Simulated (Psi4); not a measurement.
# B2PLYP/def2-SVP (density fitting for correlation) run of GaHCl2O (SMILES [OH][Ga]([Cl])[Cl]), part 2 of 2

Psi4 1.11.

## Step 3: The doublet cation

File input.json:

```json
{
  "schema_name": "qcschema_input",
  "schema_version": 1,
  "molecule": {
    "schema_name": "qcschema_molecule",
    "schema_version": 2,
    "symbols": ["O", "Ga", "Cl", "Cl", "H"],
    "geometry": [0.4809353, 2.55982301, 0.46468365, 0.22393255, -0.74549696, 0.10733644, 2.83458919, -3.08951324, 1.99876332, -2.66054541, -2.33626841, -2.18414545, -0.78461429, 3.47218278, -0.46487263],
    "molecular_charge": 1,
    "molecular_multiplicity": 2,
    "fix_symmetry": "c1"
  },
  "driver": "energy",
  "model": {
    "method": "b2plyp",
    "basis": "def2-SVP"
  },
  "keywords": {
    "reference": "uks",
    "puream": true,
    "e_convergence": 1e-09,
    "d_convergence": 1e-08,
    "scf_type": "pk",
    "dft_radial_points": 99,
    "dft_spherical_points": 590,
    "num_frozen_docc": 20,
    "maxiter": 100
  }
}
```

Run with:

```bash
psi4 --qcschema input.json -n 1 --memory 2200MB
```

stdout:

```text
Psi4 1.11 release

   => Loading Basis Set <=

    Name: DEF2-SVP
    Role: ORBITAL
    Keyword: BASIS

         ---------------------------------------------------------
                                   SCF
                              UKS Reference
                        1 Threads,   2098 MiB Core
         ---------------------------------------------------------

  ==> Geometry <==

    Molecular point group: c1
    Full point group: C1

    Geometry (in Bohr), charge = 1, multiplicity = 2:

       Center              X                  Y                   Z               Mass
    ------------   -----------------  -----------------  -----------------  -----------------
         O            0.298582814534     3.821635324054     0.414129395781    15.994914619570
         GA           0.041580064534     0.516315354054     0.056782185781    68.925573500000
         CL           2.652236704534    -1.827700925946     1.948209065781    34.968852682000
         CL          -2.842897895466    -1.074456095946    -2.234699704219    34.968852682000
         H           -0.966966775466     4.733995094054    -0.515426884219     1.007825032230

  Running in c1 symmetry.

  Rotational constants: A =      0.14099  B =      0.07112  C =      0.04727 [cm^-1]
  Rotational constants: A =   4226.81891  B =   2132.12027  C =   1417.23109 [MHz]
  Nuclear repulsion =  438.684256498237346

  Charge       = 1
  Multiplicity = 2
  Electrons    = 73
  Nalpha       = 37
  Nbeta        = 36

  ==> Algorithm <==

  SCF Algorithm Type is PK.
  DIIS enabled.
  MOM disabled.
  Fractional occupation disabled.
  Guess Type is SAD.
  Energy threshold   = 1.00e-09
  Density threshold  = 1.00e-08
  Integral threshold = 1.00e-12

  ==> Primary Basis <==

  Basis Set: DEF2-SVP
    Blend: DEF2-SVP
    Number of shells: 37
    Number of basis functions: 87
    Number of Cartesian functions: 93
    Spherical Harmonics?: true
    Max angular momentum: 2

  ==> DFT Potential <==

   => LibXC <=

    Version 7.1.2

   => Composite Functional: B2PLYP <=

    B2PLYP Double Hybrid Exchange-Correlation Functional

    Deriv               =              1
    GGA                 =           TRUE
    Meta                =          FALSE

    Exchange Hybrid     =           TRUE
    MP2 Hybrid          =           TRUE

   => Exchange Functionals <=

    0.4700     XC_GGA_X_B88

   => Exact (HF) Exchange <=

    0.5300               HF

   => Correlation Functionals <=

    0.7300     XC_GGA_C_LYP

   => MP2 Correlation <=

    0.2700       MP2

   => LibXC Density Thresholds  <==

    XC_GGA_C_LYP:  1.00E-14
    XC_GGA_X_B88:  1.00E-15

   => Molecular Quadrature <=

    Radial Scheme          =       TREUTLER
    Pruning Scheme         =           NONE
    Nuclear Scheme         =       TREUTLER

    Blocking Scheme        =         OCTREE
    BS radius alpha        =              1
    Pruning alpha          =              1
    Radial Points          =             99
    Spherical Points       =            590
    Total Points           =         276021
    Total Blocks           =           2088
    Max Points             =            256
    Max Functions          =             80
    Weights Tolerance      =       1.00E-15

  ==> Integral Setup <==

  Using in-core PK algorithm.
   Calculation information:
      Number of atoms:                   5
      Number of AO shells:              37
      Number of primitives:             83
      Number of atomic orbitals:        93
      Number of basis functions:        87

      Integral cutoff                 1.00e-12
      Number of threads:                 1

  Performing in-core PK
  Using 14657412 doubles for integral storage.
  We computed 194081 shell quartets total.
  Whereas there are 247456 unique shell quartets.

  ==> DiskJK: Disk-Based J/K Matrices <==

    J tasked:                  Yes
    K tasked:                  Yes
    wK tasked:                  No
    Memory [MiB]:             1108
    Schwarz Cutoff:          1E-12

  Cached 100.0% of DFT collocation blocks in 0.454 [GiB].

  Minimum eigenvalue in the overlap matrix is 2.3830694835E-02.
  Reciprocal condition number of the overlap matrix is 6.0280220263E-03.
    Using symmetric orthogonalization.

  ==> Pre-Iterations <==

  SCF Guess: Superposition of Atomic Densities via on-the-fly atomic UHF (no occupation information).

   -------------------------
    Irrep   Nso     Nmo
   -------------------------
     A         87      87
   -------------------------
    Total      87      87
   -------------------------

  ==> Iterations <==

                        Total Energy        Delta E     RMS |[F,P]|

   @UKS iter SAD: -2915.82875756587691   -2.91583e+03   0.00000e+00
   @UKS iter   1: -2917.60366514542602   -1.77491e+00   2.82100e-02 DIIS/ADIIS
   @UKS iter   2: -2911.54688882555274    6.05678e+00   7.01392e-02 DIIS/ADIIS
   @UKS iter   3: -2918.90545039765675   -7.35856e+00   1.07820e-02 DIIS/ADIIS
   @UKS iter   4: -2918.93095454142031   -2.55041e-02   9.78656e-03 DIIS/ADIIS
   @UKS iter   5: -2919.21627261980711   -2.85318e-01   2.97471e-03 DIIS/ADIIS
   @UKS iter   6: -2919.24828695810174   -3.20143e-02   1.27681e-03 DIIS/ADIIS
   @UKS iter   7: -2919.25356032353966   -5.27337e-03   7.64147e-04 DIIS/ADIIS
   @UKS iter   8: -2919.25632213733707   -2.76181e-03   2.56100e-04 DIIS/ADIIS
   @UKS iter   9: -2919.25673651393754   -4.14377e-04   1.26141e-04 DIIS/ADIIS
   @UKS iter  10: -2919.25684806189247   -1.11548e-04   4.12153e-05 DIIS
   @UKS iter  11: -2919.25686364190688   -1.55800e-05   1.67627e-05 DIIS
   @UKS iter  12: -2919.25686763831072   -3.99640e-06   6.65851e-06 DIIS
   @UKS iter  13: -2919.25686868040020   -1.04209e-06   5.06838e-06 DIIS
   @UKS iter  14: -2919.25686944864674   -7.68247e-07   4.29632e-06 DIIS
   @UKS iter  15: -2919.25687003466101   -5.86014e-07   3.88714e-06 DIIS
   @UKS iter  16: -2919.25687048486998   -4.50209e-07   3.41786e-06 DIIS
   @UKS iter  17: -2919.25687089058329   -4.05713e-07   2.60018e-06 DIIS
   @UKS iter  18: -2919.25687136215493   -4.71572e-07   2.03365e-06 DIIS
   @UKS iter  19: -2919.25687163420525   -2.72050e-07   1.07655e-06 DIIS
   @UKS iter  20: -2919.25687173526376   -1.01059e-07   4.87210e-07 DIIS
   @UKS iter  21: -2919.25687174658606   -1.13223e-08   1.51767e-07 DIIS
   @UKS iter  22: -2919.25687174736186   -7.75799e-10   1.02045e-07 DIIS
   @UKS iter  23: -2919.25687174836503   -1.00317e-09   8.29432e-08 DIIS
   @UKS iter  24: -2919.25687174892983   -5.64796e-10   6.77329e-08 DIIS
   @UKS iter  25: -2919.25687174982568   -8.95852e-10   3.58031e-08 DIIS
   @UKS iter  26: -2919.25687175003077   -2.05091e-10   2.17708e-08 DIIS
   @UKS iter  27: -2919.25687175008625   -5.54792e-11   1.04529e-08 DIIS
   @UKS iter  28: -2919.25687175009398   -7.73070e-12   8.55216e-09 DIIS
  Energy and wave function converged.

  ==> Post-Iterations <==

   Electrons on quadrature grid:
      Nalpha   =   37.0000011032 ; deviation = 1.103e-06
      Nbeta    =   36.0000011332 ; deviation = 1.133e-06
      Ntotal   =   73.0000022364 ; deviation = 2.236e-06

   @Spin Contamination Metric:   1.795950253E-02
   @S^2 Expected:                7.500000000E-01
   @S^2 Observed:                7.679595025E-01
   @S   Expected:                5.000000000E-01
   @S   Observed:                5.000000000E-01

    Orbital Energies [Eh]
    ---------------------

    Alpha Occupied:

       1A   -375.439774     2A   -103.187506     3A   -103.172805
       4A    -47.132377     5A    -41.721879     6A    -41.719115
       7A    -41.717509     8A    -19.932378     9A    -10.218867
      10A    -10.204168    11A     -7.870545    12A     -7.859407
      13A     -7.855597    14A     -7.854690    15A     -7.844993
      16A     -7.841345    17A     -6.167815    18A     -4.377178
      19A     -4.374429    20A     -4.369747    21A     -1.335070
      22A     -1.300400    23A     -1.297184    24A     -1.286318
      25A     -1.282872    26A     -1.249372    27A     -1.213582
      28A     -1.196782    29A     -0.797159    30A     -0.746082
      31A     -0.704988    32A     -0.688350    33A     -0.680505
      34A     -0.670505    35A     -0.651270    36A     -0.612368
      37A     -0.592287

    Alpha Virtual:

      38A     -0.224762    39A     -0.191888    40A     -0.093691
      41A     -0.064227    42A     -0.057519    43A      0.012328
      44A      0.081437    45A      0.097337    46A      0.122215
      47A      0.161975    48A      0.226109    49A      0.262483
      50A      0.281815    51A      0.381764    52A      0.457088
      53A      0.484009    54A      0.550510    55A      0.580774
      56A      0.585882    57A      0.598801    58A      0.611409
      59A      0.624938    60A      0.650438    61A      0.655296
      62A      0.673773    63A      0.743743    64A      0.758629
      65A      0.818163    66A      0.831706    67A      0.838522
      68A      0.928808    69A      0.949150    70A      1.011050
      71A      1.074905    72A      1.128090    73A      1.192944
      74A      1.263797    75A      1.386252    76A      1.578701
      77A      1.913726    78A      1.924164    79A      1.935431
      80A      2.012833    81A      2.103970    82A      2.218757
      83A      2.634677    84A      2.867401    85A      2.924864
      86A      3.082544    87A      3.684661

    Beta Occupied:

       1A   -375.439925     2A   -103.182171     3A   -103.168095
       4A    -47.132358     5A    -41.721892     6A    -41.719083
       7A    -41.717457     8A    -19.932324     9A    -10.213801
      10A    -10.199699    11A     -7.857129    12A     -7.852707
      13A     -7.850104    14A     -7.843123    15A     -7.838785
      16A     -7.836523    17A     -6.167955    18A     -4.377277
      19A     -4.374233    20A     -4.369878    21A     -1.335232
      22A     -1.296406    23A     -1.292486    24A     -1.286367
      25A     -1.283094    26A     -1.249042    27A     -1.176721
      28A     -1.158997    29A     -0.791435    30A     -0.731601
      31A     -0.692902    32A     -0.660342    33A     -0.640366
      34A     -0.617853    35A     -0.591724    36A     -0.577746

    Beta Virtual:

      37A     -0.470282    38A     -0.217648    39A     -0.192367
      40A     -0.085058    41A     -0.059867    42A     -0.054816
      43A      0.014715    44A      0.086255    45A      0.096767
      46A      0.124434    47A      0.162603    48A      0.227344
      49A      0.264555    50A      0.296948    51A      0.394903
      52A      0.468903    53A      0.495195    54A      0.561278
      55A      0.618332    56A      0.625372    57A      0.625528
      58A      0.638880    59A      0.648404    60A      0.667562
      61A      0.677398    62A      0.679224    63A      0.767876
      64A      0.790207    65A      0.828361    66A      0.837610
      67A      0.843005    68A      0.941363    69A      0.949470
      70A      1.020278    71A      1.087358    72A      1.138237
      73A      1.197903    74A      1.265444    75A      1.386286
      76A      1.579213    77A      1.912965    78A      1.923205
      79A      1.934909    80A      2.013020    81A      2.104247
      82A      2.218876    83A      2.634660    84A      2.867643
      85A      2.924989    86A      3.082369    87A      3.684832

    Final Occupation by Irrep:
              A
    DOCC [    36 ]
    SOCC [     1 ]
    NA   [    37 ]
    NB   [    36 ]

  @UKS Final Energy: -2919.25687175009398

   => Energetics <=

    Nuclear Repulsion Energy =            438.6842564982373460
    One-Electron Energy =               -4915.1474396037810948
    Two-Electron Energy =                1624.0187131453010352
    DFT Exchange-Correlation Energy =     -66.8124017898513216
    Empirical Dispersion Energy =           0.0000000000000000
    VV10 Nonlocal Energy =                  0.0000000000000000
    Total Energy =                      -2919.2568717500939783

  UHF NO Occupations:
  HONO-2 :   35  A 1.9994500
  HONO-1 :   36  A 1.9921111
  HONO-0 :   37  A 1.0000000
  LUNO+0 :   38  A 0.0078889
  LUNO+1 :   39  A 0.0005500
  LUNO+2 :   40  A 0.0004245
  LUNO+3 :   41  A 0.0000690

Computation Completed

Properties will be evaluated at   0.000000,   0.000000,   0.000000 [a0]

Properties computed using the SCF density matrix

 Multipole Moments:

 ------------------------------------------------------------------------------------
     Multipole            Electronic (a.u.)      Nuclear  (a.u.)        Total (a.u.)
 ------------------------------------------------------------------------------------

 L = 1.  Multiply by 2.5417464519 to convert [e a0] to [Debye]
 Dipole X            :          0.1863464           -0.5305625           -0.3442161
 Dipole Y            :         -2.4130604            1.9761843           -0.4368761
 Dipole Z            :          0.0262708           -0.3124848           -0.2862141
 Magnitude           :                                                    0.6255109

 ------------------------------------------------------------------------------------

	total time  =         25 seconds =       0.42 minutes

   => Loading Basis Set <=

    Name: (DEF2-SVP AUX)
    Role: RIFIT
    Keyword: DF_BASIS_MP2

	 --------------------------------------------------------
	                          DF-MP2
	      2nd-Order Density-Fitted Moller-Plesset Theory
	              UMP2 Wavefunction,   1 Threads

	 --------------------------------------------------------

	 --------------------------------------------------------
	                 NBF =    87, NAUX =   313
	 --------------------------------------------------------
	   CLASS    FOCC     OCC    AOCC    AVIR     VIR    FVIR
	   ALPHA      20      37      17      50      50       0
	    BETA      20      36      16      51      51       0
	 --------------------------------------------------------

	-----------------------------------------------------------
	 ==================> DF-MP2 Energies <====================
	-----------------------------------------------------------
	 Reference Energy          =   -2919.2568717500939783 [Eh]
	 Singles Energy            =      -0.0000000000000000 [Eh]
	 Same-Spin Energy          =      -0.2417554207756479 [Eh]
	 Opposite-Spin Energy      =      -0.5733169554517135 [Eh]
	 Correlation Energy        =      -0.8150723762273613 [Eh]
	 Total Energy              =   -2920.0719441263213412 [Eh]
	-----------------------------------------------------------
	 ================> DF-SCS-MP2 Energies <==================
	-----------------------------------------------------------
	 SCS Same-Spin Scale       =       0.3333333333333333 [-]
	 SCS Opposite-Spin Scale   =       1.2000000000000000 [-]
	 SCS Same-Spin Energy      =      -0.0805851402585493 [Eh]
	 SCS Opposite-Spin Energy  =      -0.6879803465420561 [Eh]
	 SCS Correlation Energy    =      -0.7685654868006053 [Eh]
	 SCS Total Energy          =   -2920.0254372368945042 [Eh]
	-----------------------------------------------------------

    B2PLYP Energy Summary
    ---------------------
    DFT Reference Energy                  = -2919.2568717500939783
    Scaled MP2 Correlation                =    -0.2200695415813876
    @Final double-hybrid DFT total energy = -2919.4769412916753026

	total time  =          0 seconds =       0.00 minutes

    Psi4 run time: 0:00:25.16
```

The result, in JSON:

```text
{
 "driver": "energy",
 "model": {
  "method": "b2plyp",
  "basis": "def2-SVP"
 },
 "success": true,
 "return_result": -2919.4769412916753,
 "properties": {
  "calcinfo_nbasis": 87,
  "calcinfo_nmo": 87,
  "calcinfo_nalpha": 37,
  "calcinfo_nbeta": 36,
  "calcinfo_natom": 5,
  "nuclear_repulsion_energy": 438.68425649823735,
  "return_energy": -2919.4769412916753,
  "scf_one_electron_energy": -4915.147439603781,
  "scf_two_electron_energy": 1624.018713145301,
  "scf_xc_energy": -66.81240178985132,
  "scf_dipole_moment": [-0.3442160854878427, -0.4368760833459153, -0.286214054929771],
  "scf_total_energy": -2919.256871750094,
  "scf_iterations": 28
 }
}
```

Run time: 26 s. Hardware: 1 thread of AMD EPYC 7R43 (Zen 3), shared host; peak memory 0.81 GiB.

## Step 4: Outcome

What follows sums up all 2 parts.

At B2PLYP/def2-SVP (density fitting for correlation), 20 core orbitals frozen:

```
                                                                quantity           value
                                           singlet GaHCl2O: total energy  -2919.90143 Eh
                      singlet GaHCl2O: HOMO energy (SCF part's orbitals)       -10.43 eV
                      singlet GaHCl2O: LUMO energy (SCF part's orbitals)        -0.09 eV
                    singlet GaHCl2O: HOMO–LUMO gap (SCF part's orbitals)        10.34 eV
                                            doublet cation: total energy  -2919.47694 Eh
doublet cation: HOMO energy (SCF part's orbitals) (highest over α and β)       -15.72 eV
 doublet cation: LUMO energy (SCF part's orbitals) (lowest over α and β)       -12.80 eV
                                                    doublet cation: ⟨S²⟩           0.768
                      vertical ionisation energy (to the doublet cation)       11.551 eV
```

The vertical ionisation energy comes to 11.55 eV (1115 kJ/mol). −ε(HOMO) before ionisation, 10.43 eV, is 1.12 eV below this ionisation energy.
